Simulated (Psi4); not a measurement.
**C5H10O3 (2-hydroxymethyl-1,3-dioxane) at TPSS/def2-TZVP (density fitting)**

Aim: the vertical ionisation energy of C5H10O3 (2-hydroxymethyl-1,3-dioxane) at TPSS/def2-TZVP (density fitting), from 2 runs. 

Program for the calculation: Psi4 1.11.

## Step 1: The molecule

C5H10O3: 18 atoms, total charge 0, spin state singlet. SMILES: `OCC1OCCCO1`. Geometry: relaxed at PBE0-D4/def2-TZVP. This is one conformer, not always the lowest.

Some bond lengths: O1–C2 1.403 Å, C2–C3 1.510 Å, C3–O4 1.404 Å, O4–C5 1.414 Å, C5–C6 1.517 Å, C6–C7 1.517 Å, C3–O8 1.393 Å, C7–O8 1.415 Å, O1–H9 0.963 Å, C2–H10 1.098 Å, C2–H11 1.091 Å, C3–H12 1.106 Å, C5–H13 1.091 Å, C5–H14 1.101 Å, C6–H15 1.094 Å, C6–H16 1.093 Å. Some angles: O1–C2–C3 111.2°, C2–C3–O4 107.1°, C2–C3–O8 108.7°, O4–C3–O8 112.1°, C3–O4–C5 111.3°, O4–C5–C6 110.1°, C5–C6–C7 108.8°, C6–C7–O8 110.4°, C3–O8–C7 111.3°, O1–C2–H10 112.3°.

## Step 2: Energy and forces at TPSS/def2-TZVP (density fitting)

Contents of job.inp:

```
memory 2.2 GB

molecule mol {
  0 1
  O      3.098270    -0.218170    -0.050230
  C      2.120560     0.555900     0.593490
  C      0.745460    -0.042070     0.416360
  O      0.500950    -0.114060    -0.964430
  C     -0.767410    -0.679510    -1.232810
  C     -1.852340     0.122950    -0.539410
  C     -1.494580     0.260570     0.928780
  O     -0.180720     0.765560     1.071660
  H      2.804130    -0.335480    -0.959370
  H      2.092140     1.587090     0.217360
  H      2.364700     0.583430     1.656300
  H      0.703960    -1.066900     0.831300
  H     -0.888350    -0.681350    -2.316870
  H     -0.784180    -1.723730    -0.883550
  H     -2.822770    -0.369180    -0.651410
  H     -1.917670     1.115220    -0.993620
  H     -2.154890     0.957250     1.446610
  H     -1.567250    -0.717540     1.429840
  units angstrom
  symmetry c1
}

set basis def2-TZVP
set reference rks
set puream true
set e_convergence 1e-09
set d_convergence 1e-08
set scf_type df
set dft_radial_points 99
set dft_spherical_points 590

energy_value, wavefunction = gradient('tpss', return_wfn=True)
```

Command:

```
$ psi4 -n 1 job.inp job.out
```

job.out:

```text
[...]
  Running in c1 symmetry.
[...]
  Nuclear repulsion =  423.566992192466500
[...]
  Multiplicity = 1
[...]
  Nalpha       = 32
  Nbeta        = 32
[...]
    Number of basis functions: 308
[...]
   @DF-RKS iter   1:  -421.71464193604254    2.49959e-01   4.03379e-03 ADIIS/DIIS
[...]
   @DF-RKS iter  13:  -422.42748497376095   -2.33626e-11   6.95113e-09 DIIS
[...]
  @DF-RKS Final Energy:  -422.42748497376095
   => Energetics <=
    Nuclear Repulsion Energy =            423.5669921924665005
    One-Electron Energy =               -1415.6621771898098814
    Two-Electron Energy =                 626.5604750698375938
    DFT Exchange-Correlation Energy =     -56.8927750462551600
    Empirical Dispersion Energy =           0.0000000000000000
    VV10 Nonlocal Energy =                  0.0000000000000000
    Total Energy =                       -422.4274849737609543
[...]
 Multipole Moments:
 ------------------------------------------------------------------------------------
     Multipole            Electronic (a.u.)      Nuclear  (a.u.)        Total (a.u.)
 ------------------------------------------------------------------------------------
 L = 1.  Multiply by 2.5417464519 to convert [e a0] to [Debye]
 Dipole X            :          3.8444768           -5.0012200           -1.1567432
 Dipole Y            :          1.0352783           -1.3152874           -0.2800090
 Dipole Z            :          0.1538416           -0.4225727           -0.2687311
 Magnitude           :                                                    1.2201133
[...]
  -Total Gradient:
     Atom            X                  Y                   Z
    ------   -----------------  -----------------  -----------------
       1       -0.012537485696     0.006081582719    -0.002817694362
       2        0.003435580012    -0.008867419235    -0.005819532859
       3       -0.006045435721     0.008410281383    -0.006163182276
       4       -0.009610094248    -0.004500885851     0.011682172390
       5        0.007540839631     0.007648040113     0.005332152360
       6        0.004625761006    -0.002695868513     0.002678603402
       7        0.010718976589     0.003499547058    -0.003960633987
       8       -0.002607358895    -0.013036871562    -0.008320151450
       9        0.002603274722     0.001235084054     0.008677373320
      10       -0.000304493689    -0.002068637175     0.000745983225
      11       -0.001084623943     0.000321691922    -0.001448662004
      12        0.000560963340     0.002004949843    -0.000702023774
[...]
```

Run time: 7.4 min. Hardware: 1 thread of AMD EPYC 7R43 (Zen 3), shared host; peak memory 1.9 GiB.

## Step 3: The doublet cation at the same level

Contents of job.inp:

```
memory 2200 MB

molecule system {
  1 2
  O      5.85488176    -0.41228155    -0.09492094
  C      4.00727763     1.05049875     1.12153356
  C      1.40871524    -0.07950078     0.78680637
  O      0.94665830    -0.21554216    -1.82250857
  C     -1.45019473    -1.28408780    -2.32967326
  C     -3.50041529     0.23234183    -1.01933717
  C     -2.82434687     0.49240594     1.75513983
  O     -0.34151131     1.44669873     2.02514390
  H      5.29903772    -0.63396532    -1.81294655
  H      3.95357161     2.99916544     0.41075087
  H      4.46863537     1.10252291     3.12995338
  H      1.33029160    -2.01614880     1.57092933
  H     -1.67873820    -1.28756490    -4.37824977
  H     -1.48188543    -3.25737761    -1.66966752
  H     -5.33426221    -0.69764909    -1.23098649
  H     -3.62387110     2.10746037    -1.87766967
  H     -4.07215193     1.80894033     2.73369671
  H     -2.96167327    -1.35595408     2.70200600
  units bohr
  symmetry c1
}

set {
  basis                def2-TZVP
  reference            uks
  puream               true
  e_convergence        1e-09
  d_convergence        1e-08
  scf_type             df
  dft_radial_points    99
  dft_spherical_points 590
  maxiter              100
}

e, wfn = gradient("tpss", return_wfn=True)
```

Command:

```
$ psi4 job.inp job.out -n 1
```

job.out:

```text
[...]
  Running in c1 symmetry.
[...]
  Nuclear repulsion =  423.566992346178154
[...]
  Multiplicity = 2
[...]
  Nalpha       = 32
  Nbeta        = 31
[...]
    Number of basis functions: 308
[...]
   @DF-UKS iter   1:  -421.54680645461434    4.17794e-01   3.54409e-03 ADIIS/DIIS
[...]
   @DF-UKS iter  21:  -422.09725752820628   -1.77920e-11   3.16955e-09 DIIS
[...]
   @S^2 Observed:                7.523153652E-01
[...]
  @DF-UKS Final Energy:  -422.09725752820628
   => Energetics <=
    Nuclear Repulsion Energy =            423.5669923461781536
    One-Electron Energy =               -1402.1878350086442424
    Two-Electron Energy =                 613.0533080352154229
    DFT Exchange-Correlation Energy =     -56.5297229009555977
    Empirical Dispersion Energy =           0.0000000000000000
    VV10 Nonlocal Energy =                  0.0000000000000000
    Total Energy =                       -422.0972575282062849
[...]
 Multipole Moments:
 ------------------------------------------------------------------------------------
     Multipole            Electronic (a.u.)      Nuclear  (a.u.)        Total (a.u.)
 ------------------------------------------------------------------------------------
 L = 1.  Multiply by 2.5417464519 to convert [e a0] to [Debye]
 Dipole X            :          4.1945249           -5.0012200           -0.8066951
 Dipole Y            :          0.9721084           -1.3152874           -0.3431790
 Dipole Z            :          0.1778787           -0.4225727           -0.2446940
 Magnitude           :                                                    0.9101670
[...]
  -Total Gradient:
     Atom            X                  Y                   Z
    ------   -----------------  -----------------  -----------------
       1        0.000061326881    -0.000495758011    -0.009086350173
       2       -0.007445416133    -0.007614994851    -0.017990450036
       3       -0.014645235392     0.028571836564    -0.014907167207
       4       -0.005614295076    -0.012071700214     0.006742397836
       5        0.008262653049     0.017398535557     0.007297809786
       6        0.010209198744    -0.009559060415     0.014182074081
       7        0.012639381476     0.007655071683    -0.026430850371
       8        0.003244698001    -0.016701520420     0.016894338912
       9       -0.000524321172     0.002630804886     0.018453708780
      10       -0.001671192053    -0.002916141343     0.003634736489
      11       -0.002212290985    -0.000314332506    -0.000551150426
      12       -0.000248419736    -0.000699877006     0.000899306754
[...]
```

It took 29 min on 1 thread of AMD EPYC 7R43 (Zen 3), shared host; peak memory 1.9 GiB.

## Step 4: Summary of results

At TPSS/def2-TZVP (density fitting):

| quantity | value |
| --- | --- |
| singlet C5H10O3: total energy | -422.42748 Eh |
| singlet C5H10O3: dipole moment | 3.10 D |
| singlet C5H10O3: HOMO energy | -6.16 eV |
| singlet C5H10O3: LUMO energy | 0.71 eV |
| singlet C5H10O3: HOMO–LUMO gap | 6.87 eV |
| singlet C5H10O3: largest force on an atom | 0.812 eV/Å |
| doublet cation: total energy | -422.09726 Eh |
| doublet cation: HOMO energy (highest over α and β) | -12.00 eV |
| doublet cation: LUMO energy (lowest over α and β) | -11.78 eV |
| doublet cation: ⟨S²⟩ | 0.752 |
| doublet cation: largest force on an atom | 1.820 eV/Å |
| vertical ionisation energy (to the doublet cation) | 8.986 eV |

In words: The vertical ionisation energy comes to 8.99 eV (207 kcal/mol). The largest force (singlet C5H10O3) is 0.81 eV/Å: the shape isn't a stationary point for this species at this level. The negative HOMO energy of the first species, 6.16 eV, lies 2.82 eV below that difference.
